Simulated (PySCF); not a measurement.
# C₃H₆O₂Si: core binding energies at several levels of theory

How much do the core binding energies of C₃H₆O₂Si (`O=C1OCC[SiH2]1`) depend on the level of theory, and what does each level cost?

Programs: PySCF 2.14.0, with density-fitted response routines of our own. Each step states its level of theory. These are calculated values for one molecule in the gas phase, unless marked as measured. Atoms are numbered from 0 throughout.

## 1. The molecule as given

12 atoms, charge 0, multiplicity 1; geometry from: PBE0-D3(BJ)/def2-SVP.

Bonds of the start (Å): O0–C1 1.20, C1–O2 1.36, O2–C3 1.43, C3–C4 1.53, C4–Si5 1.88, Si5–C1 1.94, C3–H6 1.10, C3–H7 1.10, C4–H8 1.10, C4–H9 1.10, Si5–H10 1.49, Si5–H11 1.49.

## 2. Core-electron binding energies: SCAN, X2C

What the job is given:

```
{"job": {"kind": "xps"}, "charge": 0, "multiplicity": 1}
O      1.138285     2.554418     0.062813
C      0.591464     1.491590     0.022592
O     -0.713499     1.358938     0.377019
C     -1.308340     0.081556     0.160753
C     -0.286162    -1.054396     0.286805
Si     1.264749    -0.266201    -0.431823
H     -1.769141     0.075632    -0.842810
H     -2.120712    -0.003854     0.896501
H     -0.099312    -1.285954     1.348543
H     -0.644987    -1.971512    -0.200575
H      2.544752    -0.581874     0.256449
H      1.403940    -0.419355    -1.909033
```

With the program's defaults for keys left out, this is: delta-SCF UKS SCAN, pcX-2 on the ionised atom, pcseg-1 elsewhere, spin-free X2C.

On the command line:

```
OMP_NUM_THREADS=1 python probes_run.py task.json out
```

One launch serves the whole session: the jobs run in the order shown.

The program printed:

```text
ground state, core basis on atom 0 (O), 149 functions
  cycle   1  E = -558.26347478  |g| = 9.33e-01
  cycle   2  E = -557.30135202  |g| = 2.29e+00
  cycle   3  E = -558.38106792  |g| = 4.64e-01
  cycle   4  E = -558.42036606  |g| = 2.02e-01
  cycle   5  E = -558.42747022  |g| = 6.51e-02
  cycle   6  E = -558.42840607  |g| = 1.78e-02
  cycle   7  E = -558.42848238  |g| = 3.97e-03
  cycle   8  E = -558.42848620  |g| = 1.53e-03
  cycle   9  E = -558.42848639  |g| = 3.56e-04
  E(ground) = -558.47156691 Eh
hole in O 1s of atom 0
  cycle   1  E = -537.83860583  |g| = 2.22e+00
  cycle   2  E = -537.04243200  |g| = 2.35e+00
  cycle   3  E = -538.39286336  |g| = 8.05e-01
  cycle   4  E = -538.44813356  |g| = 7.44e-01
  cycle   5  E = -538.66915771  |g| = 1.02e-01
  cycle   6  E = -538.67174307  |g| = 6.32e-02
  cycle   7  E = -538.67376857  |g| = 9.29e-03
  cycle   8  E = -538.67381023  |g| = 3.62e-03
  cycle   9  E = -538.67381742  |g| = 1.26e-03
  cycle  10  E = -538.67381852  |g| = 6.18e-04
  cycle  11  E = -538.67381883  |g| = 2.61e-04
  E(ion) = -538.71717861 Eh   <S^2> = 0.7660   hole on atom = 1.000   binding energy = 537.544 eV
ground state, core basis on atom 1 (C), 149 functions
  cycle   1  E = -558.40627992  |g| = 9.22e-02
  cycle   2  E = -558.39999904  |g| = 1.93e-01
  cycle   3  E = -558.40708893  |g| = 3.22e-02
  cycle   4  E = -558.40721762  |g| = 2.05e-02
  cycle   5  E = -558.40729859  |g| = 1.72e-03
  cycle   6  E = -558.40729961  |g| = 4.85e-04
  E(ground) = -558.45277458 Eh
hole in C 1s of atom 1
  cycle   1  E = -547.04949743  |g| = 1.51e+00
  cycle   2  E = -544.54550925  |g| = 2.51e+00
  cycle   3  E = -547.27800832  |g| = 7.67e-01
  cycle   4  E = -547.28925073  |g| = 8.55e-01
  cycle   5  E = -547.53059245  |g| = 4.32e-01
  cycle   6  E = -547.60346308  |g| = 1.01e-01
  cycle   7  E = -547.60706361  |g| = 2.60e-02
  cycle   8  E = -547.60729055  |g| = 1.07e-02
  cycle   9  E = -547.60735699  |g| = 2.69e-03
  cycle  10  E = -547.60736888  |g| = 1.38e-03
  cycle  11  E = -547.60737323  |g| = 9.47e-04
  cycle  12  E = -547.60737528  |g| = 5.01e-04
  cycle  13  E = -547.60737568  |g| = 2.63e-04
  E(ion) = -547.65061193 Eh   <S^2> = 0.7846   hole on atom = 1.000   binding energy = 293.942 eV
ground state, core basis on atom 2 (O), 149 functions
  cycle   1  E = -558.42860289  |g| = 1.04e-01
  cycle   2  E = -558.42552538  |g| = 1.36e-01
  cycle   3  E = -558.42787339  |g| = 7.89e-02
  cycle   4  E = -558.42901687  |g| = 1.92e-02
  cycle   5  E = -558.42908670  |g| = 1.34e-03
  cycle   6  E = -558.42908689  |g| = 4.94e-04
  E(ground) = -558.47260002 Eh
hole in O 1s of atom 2
  cycle   1  E = -537.78135351  |g| = 2.23e+00
  cycle   2  E = -536.49070232  |g| = 2.68e+00
  cycle   3  E = -538.19742943  |g| = 1.01e+00
  cycle   4  E = -538.36570409  |g| = 8.00e-01
  cycle   5  E = -538.61250238  |g| = 1.15e-01
  cycle   6  E = -538.61710901  |g| = 5.29e-02
  cycle   7  E = -538.61851903  |g| = 1.10e-02
  cycle   8  E = -538.61857326  |g| = 2.71e-03
  cycle   9  E = -538.61857775  |g| = 1.30e-03
  cycle  10  E = -538.61857943  |g| = 5.04e-04
  cycle  11  E = -538.61858018  |g| = 2.40e-04
  E(ion) = -538.66201439 Eh   <S^2> = 0.7645   hole on atom = 1.000   binding energy = 539.073 eV
ground state, core basis on atom 3 (C), 149 functions
  cycle   1  E = -558.40190078  |g| = 9.61e-02
  cycle   2  E = -558.39735898  |g| = 1.72e-01
  cycle   3  E = -558.40269515  |g| = 3.91e-02
  cycle   4  E = -558.40281056  |g| = 3.17e-02
  cycle   5  E = -558.40300787  |g| = 1.52e-03
  cycle   6  E = -558.40301018  |g| = 4.52e-04
  E(ground) = -558.44794054 Eh
hole in C 1s of atom 3
  cycle   1  E = -547.07951339  |g| = 1.51e+00
  cycle   2  E = -544.03550285  |g| = 2.77e+00
  cycle   3  E = -546.85513916  |g| = 1.34e+00
  cycle   4  E = -547.56851463  |g| = 4.46e-01
  cycle   5  E = -547.62001909  |g| = 2.36e-01
  cycle   6  E = -547.63912724  |g| = 8.24e-02
  cycle   7  E = -547.64177788  |g| = 2.69e-02
  cycle   8  E = -547.64205614  |g| = 9.12e-03
  cycle   9  E = -547.64210967  |g| = 2.85e-03
  cycle  10  E = -547.64211580  |g| = 1.85e-03
  cycle  11  E = -547.64211936  |g| = 8.18e-04
  cycle  12  E = -547.64211952  |g| = 2.11e-04
  E(ion) = -547.68633485 Eh   <S^2> = 0.7751   hole on atom = 1.000   binding energy = 292.838 eV
ground state, core basis on atom 4 (C), 149 functions
  cycle   1  E = -558.40103748  |g| = 5.86e-02
  cycle   2  E = -558.40098893  |g| = 2.44e-02
  cycle   3  E = -558.40098793  |g| = 2.53e-02
  cycle   4  E = -558.40111454  |g| = 7.51e-03
  cycle   5  E = -558.40112641  |g| = 1.52e-03
  cycle   6  E = -558.40112560  |g| = 5.27e-04
  cycle   7  E = -558.40112688  |g| = 7.81e-05
  E(ground) = -558.44639718 Eh
hole in C 1s of atom 4
  cycle   1  E = -547.13638599  |g| = 1.51e+00
  cycle   2  E = -546.08755083  |g| = 2.04e+00
  cycle   3  E = -547.58503717  |g| = 5.36e-01
  cycle   4  E = -547.57147907  |g| = 5.82e-01
  cycle   5  E = -547.69792943  |g| = 1.76e-01
  cycle   6  E = -547.70858900  |g| = 7.23e-02
  cycle   7  E = -547.71046267  |g| = 1.63e-02
  cycle   8  E = -547.71056993  |g| = 6.65e-03
  cycle   9  E = -547.71059423  |g| = 1.46e-03
  cycle  10  E = -547.71059596  |g| = 9.01e-04
  cycle  11  E = -547.71059664  |g| = 3.30e-04
  E(ion) = -547.75451653 Eh   <S^2> = 0.7681   hole on atom = 1.000   binding energy = 290.941 eV
ground state, core basis on atom 5 (Si), 160 functions
  cycle   1  E = -558.49391118  |g| = 2.86e-01
  cycle   2  E = -558.49391474  |g| = 3.57e-02
  cycle   3  E = -558.49354114  |g| = 5.15e-02
  cycle   4  E = -558.49396048  |g| = 2.30e-02
  cycle   5  E = -558.49405954  |g| = 4.65e-03
  cycle   6  E = -558.49406266  |g| = 9.10e-04
  cycle   7  E = -558.49406399  |g| = 1.34e-04
  E(ground) = -558.49776096 Eh
hole in Si 1s of atom 5
  cycle   1  E = -489.55213177  |g| = 4.35e+00
  cycle   2  E = -489.28405846  |g| = 2.32e+00
  cycle   3  E = -489.76276753  |g| = 1.30e+00
  cycle   4  E = -490.48035181  |g| = 5.94e-01
  cycle   5  E = -490.54910223  |g| = 3.76e-01
  cycle   6  E = -490.60352165  |g| = 1.69e-01
  cycle   7  E = -490.61414445  |g| = 3.28e-02
  cycle   8  E = -490.61460623  |g| = 1.36e-02
  cycle   9  E = -490.61470153  |g| = 3.13e-03
  cycle  10  E = -490.61470638  |g| = 1.09e-03
  cycle  11  E = -490.61470707  |g| = 3.72e-04
  E(ion) = -490.62623509 Eh   <S^2> = 0.7528   hole on atom = 1.000   binding energy = 1846.878 eV
hole in Si 2p of atom 5
  cycle   1  E = -554.20917942  |g| = 1.23e+00
  cycle   2  E = -553.78006972  |g| = 1.36e+00
  cycle   3  E = -554.33893366  |g| = 6.67e-01
  cycle   4  E = -554.51660053  |g| = 2.16e-01
  cycle   5  E = -554.52164257  |g| = 1.77e-01
  cycle   6  E = -554.53441509  |g| = 5.84e-02
  cycle   7  E = -554.53584515  |g| = 1.13e-02
  cycle   8  E = -554.53590140  |g| = 4.29e-03
  cycle   9  E = -554.53591220  |g| = 1.09e-03
  cycle  10  E = -554.53591172  |g| = 6.04e-04
  cycle  11  E = -554.53591384  |g| = 2.98e-04
  E(ion) = -554.55179776 Eh   <S^2> = 0.7539   hole on atom = 1.002   binding energy = 107.375 eV
  2p3/2 = 107.156 eV   2p1/2 = 107.778 eV
```

Run time: 52 s. Hardware: 1 thread of Arm Neoverse V1, shared host; peak memory 0.51 GiB.

Binding energies by hole, beside the orbital energy of the ground state; the difference holds orbital relaxation and, for a density functional, its self-interaction error:

| hole | stands for | environment | ΔSCF (eV; 2p as the shell's mean) | −ε (eV) | ⟨S²⟩ |
| --- | --- | --- | --- | --- | --- |
| O1s on O0 | O0 | ester carbonyl oxygen | 537.54 | 516.3 | 0.766 |
| C1s on C1 | C1 | carbonyl carbon | 293.94 | 276.7 | 0.785 |
| O1s on O2 | O2 | ester alkoxy oxygen | 539.07 | 517.8 | 0.765 |
| C1s on C3 | C3 | sp3 CH2 bonded to O | 292.84 | 275.8 | 0.775 |
| C1s on C4 | C4 | sp3 CH2 bonded to Si | 290.94 | 274.2 | 0.768 |
| Si1s on Si5 | Si5 | silicon bonded to 2 C, 2 H, in a 5-membered ring | 1846.88 | 1793.8 | 0.753 |
| Si2p on Si5 | Si5 | silicon bonded to 2 C, 2 H, in a 5-membered ring | 107.36 | 96.7 | 0.754 |

With the spin-orbit splitting: Si5 2p3/2 107.16, 2p1/2 107.78 eV. The table gives each 2p level as the mean over the whole 2p shell (two parts 2p3/2, one part 2p1/2), which differs a little from the single hole in the log.

## 3. Core holes by ΔSCF: B3LYP, X2C

Same as in step 2 but for these lines:

```diff
@@ -1,2 +1,2 @@
-{"job": {"kind": "xps"}, "charge": 0, "multiplicity": 1}
+{"job": {"kind": "xps", "xc": "B3LYP"}, "charge": 0, "multiplicity": 1}
 O      1.138285     2.554418     0.062813
```

Level: delta-SCF UKS B3LYP, pcX-2 on the ionised atom, pcseg-1 elsewhere, spin-free X2C.

The program printed:

```text
ground state, core basis on atom 0 (O), 149 functions
  cycle   1  E = -558.39716607  |g| = 9.56e-01
  cycle   2  E = -557.75883421  |g| = 2.03e+00
  cycle   3  E = -558.54621584  |g| = 3.39e-01
  cycle   4  E = -558.56613197  |g| = 1.41e-01
  cycle   5  E = -558.56952756  |g| = 3.27e-02
  cycle   6  E = -558.56976387  |g| = 9.22e-03
  cycle   7  E = -558.56978379  |g| = 1.54e-03
  cycle   8  E = -558.56978345  |g| = 6.25e-04
  cycle   9  E = -558.56978345  |g| = 1.06e-04
  E(ground) = -558.56962035 Eh
hole in O 1s of atom 0
  cycle   1  E = -537.99168067  |g| = 2.23e+00
  cycle   2  E = -537.43110959  |g| = 2.28e+00
  cycle   3  E = -538.65886991  |g| = 6.44e-01
  cycle   4  E = -538.67940626  |g| = 6.01e-01
  cycle   5  E = -538.82036179  |g| = 5.77e-02
  cycle   6  E = -538.82126221  |g| = 2.84e-02
  cycle   7  E = -538.82167715  |g| = 3.66e-03
  cycle   8  E = -538.82168361  |g| = 1.43e-03
  cycle   9  E = -538.82168478  |g| = 4.99e-04
  E(ion) = -538.82149882 Eh   <S^2> = 0.7584   hole on atom = 1.000   binding energy = 537.374 eV
ground state, core basis on atom 1 (C), 149 functions
  cycle   1  E = -558.54830247  |g| = 6.95e-02
  cycle   2  E = -558.54612980  |g| = 1.22e-01
  cycle   3  E = -558.54882052  |g| = 2.06e-02
  cycle   4  E = -558.54886533  |g| = 1.33e-02
  cycle   5  E = -558.54889995  |g| = 1.36e-03
  cycle   6  E = -558.54890035  |g| = 1.11e-04
  E(ground) = -558.54870408 Eh
hole in C 1s of atom 1
  cycle   1  E = -547.19337768  |g| = 1.51e+00
  cycle   2  E = -544.96614649  |g| = 2.41e+00
  cycle   3  E = -547.47311454  |g| = 7.00e-01
  cycle   4  E = -547.55881661  |g| = 6.80e-01
  cycle   5  E = -547.70967971  |g| = 2.91e-01
  cycle   6  E = -547.73983047  |g| = 9.07e-02
  cycle   7  E = -547.74288916  |g| = 1.68e-02
  cycle   8  E = -547.74299903  |g| = 6.34e-03
  cycle   9  E = -547.74302933  |g| = 2.16e-03
  cycle  10  E = -547.74304335  |g| = 1.16e-03
  cycle  11  E = -547.74305023  |g| = 6.71e-04
  cycle  12  E = -547.74305202  |g| = 3.51e-04
  E(ion) = -547.74277317 Eh   <S^2> = 0.7694   hole on atom = 1.000   binding energy = 294.044 eV
ground state, core basis on atom 2 (O), 149 functions
  cycle   1  E = -558.56979257  |g| = 7.07e-02
  cycle   2  E = -558.56930823  |g| = 6.21e-02
  cycle   3  E = -558.56966360  |g| = 4.29e-02
  cycle   4  E = -558.56995867  |g| = 1.27e-02
  cycle   5  E = -558.56998947  |g| = 1.18e-03
  cycle   6  E = -558.56998991  |g| = 3.11e-04
  E(ground) = -558.56983433 Eh
hole in O 1s of atom 2
  cycle   1  E = -537.93660247  |g| = 2.25e+00
  cycle   2  E = -536.97701021  |g| = 2.55e+00
  cycle   3  E = -538.50962071  |g| = 8.20e-01
  cycle   4  E = -538.60015445  |g| = 6.69e-01
  cycle   5  E = -538.76656221  |g| = 7.00e-02
  cycle   6  E = -538.76814398  |g| = 2.84e-02
  cycle   7  E = -538.76853326  |g| = 5.57e-03
  cycle   8  E = -538.76854797  |g| = 1.25e-03
  cycle   9  E = -538.76854871  |g| = 4.64e-04
  E(ion) = -538.76840169 Eh   <S^2> = 0.7581   hole on atom = 1.000   binding energy = 538.824 eV
ground state, core basis on atom 3 (C), 149 functions
  cycle   1  E = -558.54390772  |g| = 6.74e-02
  cycle   2  E = -558.54269429  |g| = 9.81e-02
  cycle   3  E = -558.54434740  |g| = 2.12e-02
  cycle   4  E = -558.54438349  |g| = 1.59e-02
  cycle   5  E = -558.54443465  |g| = 1.90e-03
  cycle   6  E = -558.54443487  |g| = 1.99e-04
  E(ground) = -558.54429124 Eh
hole in C 1s of atom 3
  cycle   1  E = -547.22429390  |g| = 1.51e+00
  cycle   2  E = -544.83876713  |g| = 2.65e+00
  cycle   3  E = -547.33041766  |g| = 1.04e+00
  cycle   4  E = -547.70293828  |g| = 4.63e-01
  cycle   5  E = -547.77172139  |g| = 1.44e-01
  cycle   6  E = -547.77980197  |g| = 3.86e-02
  cycle   7  E = -547.78053222  |g| = 7.55e-03
  cycle   8  E = -547.78056090  |g| = 3.82e-03
  cycle   9  E = -547.78056855  |g| = 1.28e-03
  cycle  10  E = -547.78056987  |g| = 7.19e-04
  cycle  11  E = -547.78057005  |g| = 3.35e-04
  E(ion) = -547.78045013 Eh   <S^2> = 0.7619   hole on atom = 1.000   binding energy = 292.899 eV
ground state, core basis on atom 4 (C), 149 functions
  cycle   1  E = -558.54278725  |g| = 4.27e-02
  cycle   2  E = -558.54276634  |g| = 1.77e-02
  cycle   3  E = -558.54278633  |g| = 1.52e-02
  cycle   4  E = -558.54283686  |g| = 2.93e-03
  cycle   5  E = -558.54283963  |g| = 5.77e-04
  cycle   6  E = -558.54283936  |g| = 2.68e-04
  E(ground) = -558.54254731 Eh
hole in C 1s of atom 4
  cycle   1  E = -547.28356197  |g| = 1.52e+00
  cycle   2  E = -546.61186066  |g| = 1.84e+00
  cycle   3  E = -547.79888906  |g| = 3.51e-01
  cycle   4  E = -547.81305949  |g| = 3.09e-01
  cycle   5  E = -547.84735464  |g| = 7.57e-02
  cycle   6  E = -547.84919763  |g| = 3.44e-02
  cycle   7  E = -547.84963321  |g| = 4.95e-03
  cycle   8  E = -547.84964580  |g| = 1.92e-03
  cycle   9  E = -547.84964790  |g| = 5.97e-04
  cycle  10  E = -547.84964822  |g| = 3.07e-04
  E(ion) = -547.84940883 Eh   <S^2> = 0.7601   hole on atom = 1.000   binding energy = 290.975 eV
ground state, core basis on atom 5 (Si), 160 functions
  cycle   1  E = -558.60868681  |g| = 1.63e-01
  cycle   2  E = -558.60874549  |g| = 3.57e-02
  cycle   3  E = -558.60872911  |g| = 2.89e-02
  cycle   4  E = -558.60884815  |g| = 1.41e-02
  cycle   5  E = -558.60888250  |g| = 2.82e-03
  cycle   6  E = -558.60888410  |g| = 3.45e-04
  E(ground) = -558.60860077 Eh
hole in Si 1s of atom 5
  cycle   1  E = -489.70451705  |g| = 4.39e+00
  cycle   2  E = -489.81490476  |g| = 2.14e+00
  cycle   3  E = -490.33654459  |g| = 9.75e-01
  cycle   4  E = -490.67608655  |g| = 5.38e-01
  cycle   5  E = -490.76294359  |g| = 2.27e-01
  cycle   6  E = -490.78264294  |g| = 9.04e-02
  cycle   7  E = -490.78561030  |g| = 1.71e-02
  cycle   8  E = -490.78573635  |g| = 5.84e-03
  cycle   9  E = -490.78575380  |g| = 9.09e-04
  cycle  10  E = -490.78575371  |g| = 3.79e-04
  E(ion) = -490.78545822 Eh   <S^2> = 0.7520   hole on atom = 1.000   binding energy = 1845.562 eV
hole in Si 2p of atom 5
  cycle   1  E = -554.33140949  |g| = 1.23e+00
  cycle   2  E = -554.19090364  |g| = 1.14e+00
  cycle   3  E = -554.57684846  |g| = 4.50e-01
  cycle   4  E = -554.65250032  |g| = 1.59e-01
  cycle   5  E = -554.65865787  |g| = 9.04e-02
  cycle   6  E = -554.66186382  |g| = 3.06e-02
  cycle   7  E = -554.66224085  |g| = 5.16e-03
  cycle   8  E = -554.66225367  |g| = 1.20e-03
  cycle   9  E = -554.66225460  |g| = 4.49e-04
  E(ion) = -554.66197905 Eh   <S^2> = 0.7536   hole on atom = 1.002   binding energy = 107.393 eV
  2p3/2 = 107.168 eV   2p1/2 = 107.786 eV
```

Wall time 60 s (1 thread of Arm Neoverse V1, shared host); peak memory 0.6 GiB.

The holes in one table. −ε is the ground-state orbital energy:

| hole | stands for | environment | ΔSCF (eV; 2p as the shell's mean) | −ε (eV) | ⟨S²⟩ |
| --- | --- | --- | --- | --- | --- |
| O1s on O0 | O0 | ester carbonyl oxygen | 537.37 | 520.6 | 0.758 |
| C1s on C1 | C1 | carbonyl carbon | 294.04 | 280.1 | 0.769 |
| O1s on O2 | O2 | ester alkoxy oxygen | 538.82 | 522.1 | 0.758 |
| C1s on C3 | C3 | sp3 CH2 bonded to O | 292.90 | 279.1 | 0.762 |
| C1s on C4 | C4 | sp3 CH2 bonded to Si | 290.98 | 277.5 | 0.760 |
| Si1s on Si5 | Si5 | silicon bonded to 2 C, 2 H, in a 5-membered ring | 1845.56 | 1803.3 | 0.752 |
| Si2p on Si5 | Si5 | silicon bonded to 2 C, 2 H, in a 5-membered ring | 107.37 | 99.3 | 0.754 |

With the spin-orbit splitting: Si5 2p3/2 107.17, 2p1/2 107.79 eV. The table gives each 2p level as the mean over the whole 2p shell (two parts 2p3/2, one part 2p1/2), which differs a little from the single hole in the log.

(Part 1 of 4 ends here.)
